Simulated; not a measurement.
# Ta: a trial structure relaxed, part 2 of 3

Where does Ta go from the start given, samarium (9R) type (R-3m, No. 166)?

DFT PBEsol, scalar-relativistic, plane waves, PAW. Earlier steps stand in the parts before.

## (4) Coarse relaxation

Input file input.yaml:

```yaml
crystal:
  lattice:
    - [1.4420465761, 0.8325659789, 7.4972867577]
    - [-1.4420465761, 0.8325659789, 7.4972867577]
    - [0.0, -1.6651319578, 7.4972867577]
  atoms:
    - { symbol: Ta, position: [0.0, 0.0, 0.0] }
    - { symbol: Ta, position: [0.2222737572, 0.2222737572, 0.2222737572] }
    - { symbol: Ta, position: [0.7777262428, 0.7777262428, 0.7777262428] }
basis:
  ecutwfc: 420
kpoints:
  mp_grid: { grid: [9, 9, 9] }
hamiltonian:
  xc: pbesol
scf:
  occupations: { method: gaussian, width: 0.1 }
  lower_state_search: "off"
output:
  forces: true
  stress: true
  eigenvalues: true
relax:
  adjacent_minimum: "off"
  f_tol: 0.04
  max_steps: 70
  cell: { stress_tol: 0.4 }
```

What it wrote:

```text
Warning: RAYON_NUM_THREADS=1 ignored (pool sized by the plan → 1); use --threads N
basis.fft_grid_basis auto: the FFT boxes are laid along the combinations [[1, 0, -1], [0, 1, -1], [0, 0, 1]] of the cell's own vectors, 2.884, 2.884 and 7.680 Å long. The dense box has 20×20×54 points. Along the cell's own vectors, as sized, it would have 54×54×54, 7.29 times as many. Of the 12 symmetry operations that the crystal satisfies within crystal.symmetry.tolerance (time reversal apart; of a slab, those that keep its plane) the dense box along the cell's own vectors carries 12, and the one as laid loses 8 of those. basis.fft_grid_basis: typed keeps the cell's own vectors: state it where this run's energies or levels are differenced outside the engine with another run's, or held beside a run that keeps those vectors.
Engine: dft, x86_64-unknown-linux-gnu
Pseudopotentials: kind: paw
Pseudopotential: Ta, paw, valence charge 13, recommended cutoff 420 eV (normal), Ta.paw
Functional definition: PBEsol
  exchange = pbesol_x
  correlation = pbesol_c
Crystal: 3 atoms, lattice volume = 54.007 Å³
Basis set: ecut = 420 eV, 1045 PW (Γ), FFT grids on a1−a3, a2−a3, a3, exchange–correlation on 40×40×108 points (8 copies of the dense FFT grid, shifted against one another)
Bands: 24, of which v1, the nominal top of the filled ones, is band 20 counted from 1 (19 counted from 0)
Symmetry: 12 space group operations
Space group: R-3m (ITA 166), of the structure as read, at distance tolerance 3.8e-5 Å
k-points: 85 of 729
Non-local potential: Ta, projectors of the file, l = 0: 3, l = 1: 2, l = 2: 2, l = 3: 1
PAW form: soft (Blöchl's): semilocal exchange-correlation on the pseudo side does not see the compensation charge
PAW frozen core: Ta, regenerated for the run's functional, and the local potential with it (the file was generated under x = pbe(κ = 0.804, μ = 0.2195149727645171), c = pbe(β = 0.06672455060314922))
PAW one-centre angular grid: Ta, 590 points (default); XC on 64 Gauss nodes
Initial density: superposition of atomic densities (neutral atoms: chi_scale 0, normalization atom), corrected by the library's trained network
Initial wavefunctions: pseudopotential atomic-orbital guess
Functional: x = pbesol(κ = 0.804, μ = 0.12345679012345678), c = pbesol(β = 0.046)
SCF iter   1: F=—  HF=-29418.630163 eV  |F-HF|=—  |Δ(HF+E_count)|=         —  Δρ=6.04e-3  dr2=1.56e-2  ethr=1.77e-3  ⟨swp⟩=4.9  Hψ=8376  notcnv=0
preconditioner: auto → Kerker (q_TF=auto, 2.584 Å⁻¹)  [metal: Δε(μ)=0.004 eV  Ē_g=4.050 eV  σ=0.100 eV  W_gap=0.02  n_scr=18 (ndim 8)  ℏωp=19.6 eV  f_vac=0.000  D(μ)=4.85/eV (n_scr^D=56)]
SCF iter   2: F=—  HF=-29418.626822 eV  |F-HF|=—  |Δ(HF+E_count)|=   3.34e-3  Δρ=3.46e-3  dr2=5.63e-3  ethr=4.01e-5  ⟨swp⟩=1.1  Hψ=2733  notcnv=0
SCF iter   3: F=—  HF=-29418.625402 eV  |F-HF|=—  |Δ(HF+E_count)|=   1.42e-3  Δρ=6.44e-4  dr2=4.04e-4  ethr=1.44e-5  ⟨swp⟩=2.2  Hψ=2501  notcnv=0
SCF iter   4: F=—  HF=-29418.625330 eV  |F-HF|=—  |Δ(HF+E_count)|=   7.19e-5  Δρ=1.10e-4  dr2=4.82e-6  ethr=1.04e-6  ⟨swp⟩=1.8  Hψ=2346  notcnv=0
SCF iter   5: F=—  HF=-29418.625334 eV  |F-HF|=—  |Δ(HF+E_count)|=   4.22e-6  Δρ=2.05e-5  dr2=1.90e-7  ethr=1.24e-8  ⟨swp⟩=2.2  Hψ=2672  notcnv=0
SCF iter   6: F=-29418.625334 eV  HF=-29418.625334 eV  |F-HF|=1.50e-9  |Δ(HF+E_count)|=   4.51e-8  Δρ=2.81e-6  dr2=3.18e-9  ethr=2.56e-10  ⟨swp⟩=5.4  Hψ=7569  notcnv=0
SCF 1 converged in 6 iterations: F = -29418.625334 eV  dr2 = 3.18e-9
relax step   1: F+E_penalty+E_count = -29418.62533378 eV  Δ(F+E_penalty+E_count) = +0.000e0 eV  max|allowed force component| = 4.072e-2 eV/Å  Δτ_max = 0.0000 Å  P = +1.416 GPa  Ω = 54.007 Å³  (6 SCF iters, dr2 threshold 1.00e-7 eV, accepted)
Crystal: 3 atoms, lattice volume = 56.074 Å³
Basis set: ecut = 420 eV, 1101 PW (Γ), FFT grids on a1−a3, a2−a3, a3, exchange–correlation on 40×40×108 points (8 copies of the dense FFT grid, shifted against one another)
Initial density: handed on by an earlier stage of this run
Initial wavefunctions: those handed on with the density
iter 1 solved again at ethr=6.13e-5 eV; its pass at ethr=3.10e-3 eV (dr2=2.39e-2 eV) is discarded
SCF iter   1: F=—  HF=-29418.608774 eV  |F-HF|=—  |Δ(HF+E_count)|=         —  Δρ=5.01e-3  dr2=2.44e-2  ethr=6.13e-5  ⟨swp⟩=1.2  Hψ=12221  notcnv=0
preconditioner: auto → Kerker (q_TF=auto, 2.568 Å⁻¹)  [metal: Δε(μ)=0.019 eV  Ē_g=3.958 eV  σ=0.100 eV  W_gap=0.11  n_scr=12 (ndim 8)  ℏωp=19.2 eV  f_vac=0.000  D(μ)=4.47/eV (n_scr^D=50)]
SCF iter   2: F=—  HF=-29418.605304 eV  |F-HF|=—  |Δ(HF+E_count)|=   3.47e-3  Δρ=2.92e-3  dr2=6.23e-3  ethr=6.13e-5  ⟨swp⟩=1.0  Hψ=2040  notcnv=0
SCF iter   3: F=—  HF=-29418.603512 eV  |F-HF|=—  |Δ(HF+E_count)|=   1.79e-3  Δρ=6.74e-4  dr2=1.37e-3  ethr=1.60e-5  ⟨swp⟩=2.2  Hψ=2501  notcnv=0
SCF iter   4: F=—  HF=-29418.603404 eV  |F-HF|=—  |Δ(HF+E_count)|=   1.08e-4  Δρ=1.97e-4  dr2=1.30e-5  ethr=3.51e-6  ⟨swp⟩=1.1  Hψ=2048  notcnv=0
SCF iter   5: F=—  HF=-29418.603425 eV  |F-HF|=—  |Δ(HF+E_count)|=   2.17e-5  Δρ=1.75e-5  dr2=1.42e-7  ethr=7.69e-10  ⟨swp⟩=5.4  Hψ=10220  notcnv=0
SCF iter   6: F=-29418.603425 eV  HF=-29418.603425 eV  |F-HF|=6.37e-9  |Δ(HF+E_count)|=   1.16e-9  Δρ=4.44e-6  dr2=1.31e-8  ethr=3.64e-10  ⟨swp⟩=2.7  Hψ=6812  notcnv=0
SCF 2 converged in 6 iterations: F = -29418.603425 eV  dr2 = 1.31e-8
relax step   2: F+E_penalty+E_count = -29418.60342522 eV  Δ(F+E_penalty+E_count) = +2.191e-2 eV  max|allowed force component| = 2.168e-1 eV/Å  Δτ_max = 0.0141 Å  P = -5.640 GPa  Ω = 56.074 Å³  energy of the carried Pulay correction = -6.986e-4 eV  (6 SCF iters, dr2 threshold 3.00e-7 eV, rejected (line search))
Crystal: 3 atoms, lattice volume = 54.589 Å³
Basis set: ecut = 420 eV, 1075 PW (Γ), FFT grids on a1−a3, a2−a3, a3, exchange–correlation on 40×40×108 points (8 copies of the dense FFT grid, shifted against one another)
iter 1 solved again at ethr=2.86e-5 eV; its pass at ethr=3.10e-3 eV (dr2=1.12e-2 eV) is discarded
SCF iter   1: F=—  HF=-29418.638774 eV  |F-HF|=—  |Δ(HF+E_count)|=         —  Δρ=2.62e-3  dr2=1.16e-2  ethr=2.86e-5  ⟨swp⟩=1.3  Hψ=11632  notcnv=0
preconditioner: auto → Kerker (q_TF=auto, 2.580 Å⁻¹)  [metal: Δε(μ)=0.006 eV  Ē_g=4.034 eV  σ=0.100 eV  W_gap=0.04  n_scr=12 (ndim 8)  ℏωp=19.5 eV  f_vac=0.000  D(μ)=4.71/eV (n_scr^D=56)]
SCF iter   2: F=—  HF=-29418.637741 eV  |F-HF|=—  |Δ(HF+E_count)|=   1.03e-3  Δρ=1.47e-3  dr2=2.04e-3  ethr=2.86e-5  ⟨swp⟩=1.0  Hψ=2040  notcnv=0
SCF iter   3: F=—  HF=-29418.637302 eV  |F-HF|=—  |Δ(HF+E_count)|=   4.39e-4  Δρ=4.43e-4  dr2=6.82e-4  ethr=5.24e-6  ⟨swp⟩=2.3  Hψ=2556  notcnv=0
SCF iter   4: F=—  HF=-29418.637246 eV  |F-HF|=—  |Δ(HF+E_count)|=   5.60e-5  Δρ=9.57e-5  dr2=3.68e-6  ethr=1.75e-6  ⟨swp⟩=1.2  Hψ=2053  notcnv=0
SCF iter   5: F=—  HF=-29418.637261 eV  |F-HF|=—  |Δ(HF+E_count)|=   1.52e-5  Δρ=1.49e-5  dr2=4.28e-7  ethr=9.45e-9  ⟨swp⟩=2.2  Hψ=2892  notcnv=0
SCF iter   6: F=—  HF=-29418.637261 eV  |F-HF|=—  |Δ(HF+E_count)|=   2.81e-8  Δρ=3.38e-6  dr2=1.65e-8  ethr=1.10e-9  ⟨swp⟩=1.8  Hψ=2282  notcnv=0
SCF iter   7: F=-29418.637261 eV  HF=-29418.637261 eV  |F-HF|=6.55e-11  |Δ(HF+E_count)|=   2.22e-9  Δρ=5.92e-7  dr2=1.86e-10  ethr=4.92e-12  ⟨swp⟩=5.6  Hψ=7368  notcnv=0
SCF 3 converged in 7 iterations: F = -29418.637261 eV  dr2 = 1.86e-10
relax step   3: F+E_penalty+E_count = -29418.63726099 eV  Δ(F+E_penalty+E_count) = -1.193e-2 eV  max|allowed force component| = 9.187e-3 eV/Å  Δτ_max = 0.0021 Å  P = -0.723 GPa  Ω = 54.589 Å³  energy of the carried Pulay correction = -1.992e-4 eV  (7 SCF iters, accepted)
Crystal: 3 atoms, lattice volume = 54.553 Å³
iter 1 solved again at ethr=1.77e-6 eV; its pass at ethr=3.10e-3 eV (dr2=6.89e-4 eV) is discarded
SCF iter   1: F=—  HF=-29418.638921 eV  |F-HF|=—  |Δ(HF+E_count)|=         —  Δρ=1.04e-3  dr2=6.72e-4  ethr=1.77e-6  ⟨swp⟩=2.0  Hψ=11711  notcnv=0
preconditioner: auto → Kerker (q_TF=auto, 2.580 Å⁻¹)  [metal: Δε(μ)=0.005 eV  Ē_g=4.046 eV  σ=0.100 eV  W_gap=0.03  n_scr=12 (ndim 8)  ℏωp=19.5 eV  f_vac=0.000  D(μ)=4.53/eV (n_scr^D=50)]
SCF iter   2: F=—  HF=-29418.638770 eV  |F-HF|=—  |Δ(HF+E_count)|=   1.51e-4  Δρ=6.02e-4  dr2=2.26e-4  ethr=1.72e-6  ⟨swp⟩=1.0  Hψ=2040  notcnv=0
SCF iter   3: F=—  HF=-29418.638707 eV  |F-HF|=—  |Δ(HF+E_count)|=   6.25e-5  Δρ=8.51e-5  dr2=1.10e-5  ethr=5.79e-7  ⟨swp⟩=2.2  Hψ=2573  notcnv=0
SCF iter   4: F=—  HF=-29418.638706 eV  |F-HF|=—  |Δ(HF+E_count)|=   1.16e-6  Δρ=3.62e-5  dr2=4.83e-7  ethr=2.82e-8  ⟨swp⟩=1.5  Hψ=2182  notcnv=0
SCF iter   5: F=-29418.638706 eV  HF=-29418.638706 eV  |F-HF|=3.48e-9  |Δ(HF+E_count)|=   5.88e-8  Δρ=4.76e-6  dr2=8.32e-9  ethr=7.69e-10  ⟨swp⟩=5.1  Hψ=7165  notcnv=0
SCF 4 converged in 5 iterations: F = -29418.638706 eV  dr2 = 8.32e-9
relax step   4: F+E_penalty+E_count = -29418.63870624 eV  Δ(F+E_penalty+E_count) = -1.445e-3 eV  max|allowed force component| = 1.364e-2 eV/Å  Δτ_max = 0.0000 Å  P = -0.558 GPa  Ω = 54.553 Å³  energy of the carried Pulay correction = -1.871e-4 eV  (5 SCF iters, dr2 threshold 3.00e-7 eV, accepted)
Crystal: 3 atoms, lattice volume = 54.431 Å³
Basis set: ecut = 420 eV, 1063 PW (Γ), FFT grids on a1−a3, a2−a3, a3, exchange–correlation on 40×40×108 points (8 copies of the dense FFT grid, shifted against one another)
iter 1 solved again at ethr=1.57e-7 eV; its pass at ethr=3.10e-3 eV (dr2=6.11e-5 eV) is discarded
SCF iter   1: F=—  HF=-29418.639004 eV  |F-HF|=—  |Δ(HF+E_count)|=         —  Δρ=1.62e-4  dr2=6.16e-5  ethr=1.57e-7  ⟨swp⟩=2.1  Hψ=11093  notcnv=0
preconditioner: auto → Kerker (q_TF=auto, 2.581 Å⁻¹)  [metal: Δε(μ)=0.005 eV  Ē_g=4.056 eV  σ=0.100 eV  W_gap=0.03  n_scr=12 (ndim 8)  ℏωp=19.5 eV  f_vac=0.000  D(μ)=4.51/eV (n_scr^D=50)]
SCF iter   2: F=—  HF=-29418.639019 eV  |F-HF|=—  |Δ(HF+E_count)|=   1.53e-5  Δρ=8.76e-5  dr2=8.81e-6  ethr=1.57e-7  ⟨swp⟩=1.0  Hψ=2040  notcnv=0
SCF iter   3: F=—  HF=-29418.639017 eV  |F-HF|=—  |Δ(HF+E_count)|=   1.78e-6  Δρ=3.14e-5  dr2=3.02e-6  ethr=2.26e-8  ⟨swp⟩=2.0  Hψ=2439  notcnv=0
SCF iter   4: F=-29418.639017 eV  HF=-29418.639017 eV  |F-HF|=5.54e-9  |Δ(HF+E_count)|=   3.44e-7  Δρ=6.07e-6  dr2=1.91e-8  ethr=7.69e-10  ⟨swp⟩=3.8  Hψ=7630  notcnv=0
SCF 5 converged in 4 iterations: F = -29418.639017 eV  dr2 = 1.91e-8
relax step   5: F+E_penalty+E_count = -29418.63901712 eV  Δ(F+E_penalty+E_count) = -3.109e-4 eV  max|allowed force component| = 4.504e-4 eV/Å  Δτ_max = 0.0007 Å  P = -0.111 GPa  Ω = 54.431 Å³  energy of the carried Pulay correction = -1.453e-4 eV  (4 SCF iters, dr2 threshold 3.00e-7 eV, accepted)
Initial wavefunctions: pseudopotential atomic-orbital guess (no wavefunctions were taken with the density)
iter 1 solved again at ethr=5.18e-8 eV; its pass at ethr=3.10e-3 eV (dr2=2.02e-5 eV) is discarded
SCF iter   1: F=—  HF=-29418.639209 eV  |F-HF|=—  |Δ(HF+E_count)|=         —  Δρ=2.72e-4  dr2=9.50e-7  ethr=5.18e-8  ⟨swp⟩=3.9  Hψ=14310  notcnv=0
preconditioner: auto → Kerker (q_TF=auto, 2.581 Å⁻¹)  [metal: Δε(μ)=0.005 eV  Ē_g=4.056 eV  σ=0.100 eV  W_gap=0.03  n_scr=12 (ndim 8)  ℏωp=19.5 eV  f_vac=0.000  D(μ)=4.52/eV (n_scr^D=50)]
SCF iter   2: F=—  HF=-29418.639233 eV  |F-HF|=—  |Δ(HF+E_count)|=   2.46e-5  Δρ=1.38e-4  dr2=2.50e-7  ethr=2.44e-9  ⟨swp⟩=1.1  Hψ=2045  notcnv=0
SCF iter   3: F=-29418.639235 eV  HF=-29418.639235 eV  |F-HF|=2.73e-10  |Δ(HF+E_count)|=   1.41e-6  Δρ=1.10e-6  dr2=5.91e-10  ethr=4.92e-12  ⟨swp⟩=4.9  Hψ=9151  notcnv=0
SCF 6 converged in 3 iterations: F = -29418.639235 eV  dr2 = 5.91e-10
relax step   6: F+E_penalty+E_count = -29418.63923462 eV  Δ(F+E_penalty+E_count) = -2.175e-4 eV  max|allowed force component| = 3.729e-4 eV/Å  Δτ_max = 0.0000 Å  P = -0.106 GPa  Ω = 54.431 Å³  stress off target by 1.11e-1 GPa  SCF on the basis re-selected at this cell (its energy is not comparable with the rows above)  (3 SCF iters)
basis re-selected at this cell: Δ(F+E_penalty+E_count) = -2.175e-4 eV, ΔP = +0.004 GPa vs the last step (what re-selecting the basis moved, of the pressure what is left beyond the Pulay correction that the steps carried, after the strain that the cell walked since its last selection, with what the two solves' SCF thresholds leave and, on support functions, any second-order correction that the steps lacked; it is no measure of the basis error at this ecutwfc). This SCF's stress stands 1.11e-1 GPa from its target on what of the cell is left free (relax.cell.stress_tol is 4.00e-1 GPa) and its largest allowed force component is 3.73e-4 eV/Å (relax.f_tol is 4.00e-2 eV/Å): within both
SCF converged after 3 iterations
Free energy (F): -29418.639235 eV
Harris-Foulkes:  -29418.639235 eV  (|F-HF|=2.73e-10)
Internal energy: -29418.616650 eV  (E = F + TS)
E sigma→0 (E₀):  -29418.627942 eV
Entropy (-TS):   -0.022585 eV (-7.528 meV/atom)
Fermi energy:    18.722518 eV
--- Per-component energies (eV) ---
  E_band       = -320.557475
  E_kinetic    = 1098.638587
  E_local      = -1674.258902  (includes V_loc(G=0)·N_el)
  E_nonlocal   = 52.750166
  E_hartree    = 579.301666
  E_xc         = -650.654062
  E_vxc        = -611.044148  (∫ρ·V_xc dr)
  E_paw        = -24817.538010  (= ΣΔE_a)
  E_vpaw       = -345.246615  (= ΣTr[D̂ρ^β])
  E_aug_tail   = 0.000415  (compensation charges beyond the density's cutoff)
  E_ewald      = -4007.497448
  E_core_change = 0.640939  (= ΣΔE_core)
  E_smearing   = -0.022585  (= −TS)
  E_closure    = -0.000000  (closes the sum)
  Σ components = -29418.639235   (vs F -29418.639235, Δ=0.00e0)
--- Forces (eV/Å), atoms counted from 1 ---
  atom   1  Ta     0.00000000    -0.00000000     0.00000000
  atom   2  Ta     0.00000000    -0.00000000     0.00037294
  atom   3  Ta    -0.00000000     0.00000000    -0.00037294
  max |Σ_I F_I| component: 2.31e-18 eV/Å
--- Stress (GPa, compression-positive) ---
       -0.103576       0.000000       0.000000
        0.000000      -0.103576       0.000000
        0.000000       0.000000      -0.111284
  P = ⅓ Tr σ = -0.1061 GPa (-1.061 kbar)
--- Band table (eV; the first three rows and the last of 85) ---
  k-point 0: bands = ["-48.7107", "-48.6616", "-48.6503", "-15.5170", "-15.4985", "-14.8036", "-14.6740", "-14.6740", "-14.6423", "-14.6423", "-14.5828", "-14.5828", "10.4405", "13.1374", "13.1709", "17.7096", "17.7194", "18.1248", "19.2614", "19.2614", "19.4330", "19.4330", "19.8072", "19.8072"]
  k-point 1: bands = ["-48.6972", "-48.6512", "-48.6392", "-15.5097", "-15.4529", "-14.8184", "-14.8046", "-14.7724", "-14.7266", "-14.7091", "-14.6770", "-14.6094", "10.9291", "13.5289", "13.7487", "17.3255", "17.4508", "18.2340", "18.7840", "19.1604", "19.4914", "19.6902", "19.8905", "20.2358"]
  k-point 2: bands = ["-48.6625", "-48.6244", "-48.6118", "-15.4685", "-15.4116", "-15.1500", "-15.0731", "-15.0456", "-14.8277", "-14.7957", "-14.7631", "-14.6779", "12.1983", "14.3705", "14.9225", "16.6702", "16.8225", "17.8900", "18.2651", "18.6622", "19.4438", "20.5103", "20.5372", "21.0060"]
  k-point 84: bands = ["-48.6869", "-48.6726", "-48.6281", "-15.6836", "-15.0729", "-15.0398", "-14.8235", "-14.7452", "-14.7215", "-14.7206", "-14.6510", "-14.6230", "11.7738", "11.8999", "14.2351", "17.6570", "17.8034", "18.1201", "18.7511", "19.1901", "19.2547", "19.7013", "19.9226", "20.1316"]
--- Relaxed structure (5 steps of the walk, 4 accepted, 1 SCFs on fresh bases) ---
  F+E_penalty+E_count = -29418.63923462 eV   max|allowed force component| = 3.729e-4 eV/Å   (the final SCF, on the basis selected at the relaxed cell)
  cell:  # Å, volume = 54.4309 Å³
    - [1.4320757315876653, 0.8268093091320688, 7.661663926157249]
    - [-1.4320757315876653, 0.8268093091320688, 7.661663926157249]
    - [6.190402270303629e-34, -1.6536186182641377, 7.661663926157249]
  atoms:
    - { symbol: Ta, position: [-8.034033640918152e-21, -8.034033640918152e-21, -8.034033640918246e-21] }
    - { symbol: Ta, position: [0.22221173887224024, 0.22221173887224024, 0.22221173887224024] }
    - { symbol: Ta, position: [0.7777882611277595, 0.7777882611277595, 0.7777882611277595] }
```

It took 18 s on 1 thread of an x86-64 CPU, shared host; peak memory 0.45 GiB.

Relaxation path:

```csv
step,energy from step 1 (eV/cell),largest force component (eV/Å),pressure (GPa),volume (Å³)
1,0.0000,0.0407,1.42,54.01
2,0.0219,0.2168,-5.64,56.07
3,-0.0119,0.0092,-0.72,54.59
4,-0.0134,0.0136,-0.56,54.55
5,-0.0137,0.0005,-0.11,54.43
6,-0.0139,0.0004,-0.11,54.43
```

Step 1 is the start. Step 6 repeats the geometry before it on a plane-wave basis chosen anew for that cell, so its energy need not be comparable with the rows above. The walk judges its steps with a correction for the finite basis (Pulay term) that this column leaves out, so accepted steps can climb here and lower ones be refused.

Lengths and angles in the start's conventional setting:

|  | before | after | change |
| --- | --- | --- | --- |
| a (Å) | 2.884 | 2.864 | -0.7 % |
| b (Å) | 2.884 | 2.864 | -0.7 % |
| c (Å) | 22.492 | 22.985 | +2.2 % |
| volume (Å³/atom) | 18.00 | 18.14 | +0.8 % |
| shortest distance (Å) | 2.884 | 2.864 | -0.7 % |
| space group (0.01 Å) | R-3m | R-3m | same |

The run keeps the 12 symmetry operations of the start, so it could not have lowered the symmetry.

(Continued in part 3 of 3.)
